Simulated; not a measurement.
# HgRu2: a trial structure relaxed, part 3 of 3

Aim: relax HgRu2 from this start, ThCu2 type (P6/mmm, No. 191), and see where it ends.

DFT PBE, scalar-relativistic, plane waves, PAW. Earlier steps stand in the parts before.

### Step 4. Relaxing cell and atoms

Input file input.yaml:

```yaml
crystal:
  lattice:
    - [4.4470230291, 0.0, 0.0]
    - [-2.2235115145, 3.8512349144, 0.0]
    - [0.0, 0.0, 2.8462392145]
  atoms:
    - { symbol: Hg, position: [0.0, 0.0, 0.0] }
    - { symbol: Ru, position: [0.3333333333, 0.6666666667, 0.5] }
    - { symbol: Ru, position: [0.6666666667, 0.3333333333, 0.5] }
basis:
  ecutwfc: 420
kpoints:
  mp_grid: { grid: [12, 12, 16] }
hamiltonian:
  xc: pbe
scf:
  occupations: { method: gaussian, width: 0.1 }
output:
  forces: true
  stress: true
  eigenvalues: true
relax:
  adjacent_minimum: "off"
  f_tol: 0.01
  max_steps: 80
  cell: { stress_tol: 0.05 }
```

Launch:

```console
> dft run input.yaml --threads 1 --pin off --max-ram 2560MiB --backend cpu --events-out ev --progress --plain --runs-dir out
```

The program printed, cut to the lines that bear on the results:

```text
Warning: RAYON_NUM_THREADS=1 ignored (pool sized by the plan → 1); use --threads N
[...]
Pseudopotentials: kind: paw
Pseudopotential: Hg, paw, valence charge 20, recommended cutoff 420 eV (normal), Hg.paw
Pseudopotential: Ru, paw, valence charge 16, recommended cutoff 420 eV (normal), Ru.paw
Functional definition: PBE
[...]
Crystal: 3 atoms, lattice volume = 48.746 Å³
[...]
  F+E_penalty+E_count = -25568.93857767 eV   max|allowed force component| = 2.698e-17 eV/Å   (the final SCF, on the basis selected at the relaxed cell)
  cell:  # Å, volume = 48.7024 Å³
    - [4.453454942279647, -2.890936501003026e-11, 0.0]
    - [-2.2267274711147875, 3.85680511463799, 0.0]
    - [0.0, 0.0, 2.8354745884187156]
  atoms:
    - { symbol: Hg, position: [-7.005787317998833e-36, -4.688260682623833e-36, 0.0] }
    - { symbol: Ru, position: [0.3333333333333334, 0.6666666666666669, 0.5] }
    - { symbol: Ru, position: [0.6666666666666666, 0.3333333333333334, 0.5] }
```

Run time: 57 s. Hardware: 1 thread of Arm Neoverse V2, shared host; peak memory 0.48 GiB.

Relaxation path:

```
step  energy from step 1 (eV/cell)  largest force component (eV/Å)  pressure (GPa)  volume (Å³)
   1                        0.0000                          0.0000           -0.03        48.75
   2                       -0.0003                          0.0000            0.15        48.68
   3                       -0.0002                          0.0000           -0.28        48.77
   4                       -0.0003                          0.0000            0.00        48.70
   5                       -0.0003                          0.0000            0.00        48.70
```

Step 1 is the start. Step 5 repeats the geometry before it on a plane-wave basis chosen anew for that cell, so its energy need not be comparable with the rows above. Step 3 was tried and not accepted.

|  | before | after | change |
| --- | --- | --- | --- |
| a (Å) | 4.447 | 4.453 | +0.1 % |
| b (Å) | 4.447 | 4.453 | +0.1 % |
| c (Å) | 2.846 | 2.835 | -0.4 % |
| volume (Å³/atom) | 16.25 | 16.23 | -0.1 % |
| shortest distance (Å) | 2.567 | 2.571 | +0.1 % |
| space group (0.01 Å) | P6/mmm | P6/mmm | same |

The run keeps the 24 symmetry operations of the start, so it could not have lowered the symmetry.

### Step 5. Results

The summary covers parts 1 to 3. Changes of volume or cell count from the first structure of part 1.

Formation energies count from the elements, computed with the same settings in runs not shown here.

```
                          quantity                                                                       value
                              cell  a = 4.453 Å, b = 4.453 Å, c = 2.835 Å, α = 90.00°, β = 90.00°, γ = 120.00°
                       space group                                                            P6/mmm (No. 191)
                            volume                                                               16.23 Å³/atom
                   gap on the mesh                                                                none (metal)
formation energy from the elements                                                              +0.632 eV/atom
```

The space group stayed P6/mmm, and from the first guess the volume went from 16.50 to 16.23 Å³/atom. The formation energy of +0.63 eV/atom is positive, so the elements lie lower than this structure; another structure of the compound can lie lower. The runs treat Hg without spin-orbit coupling.
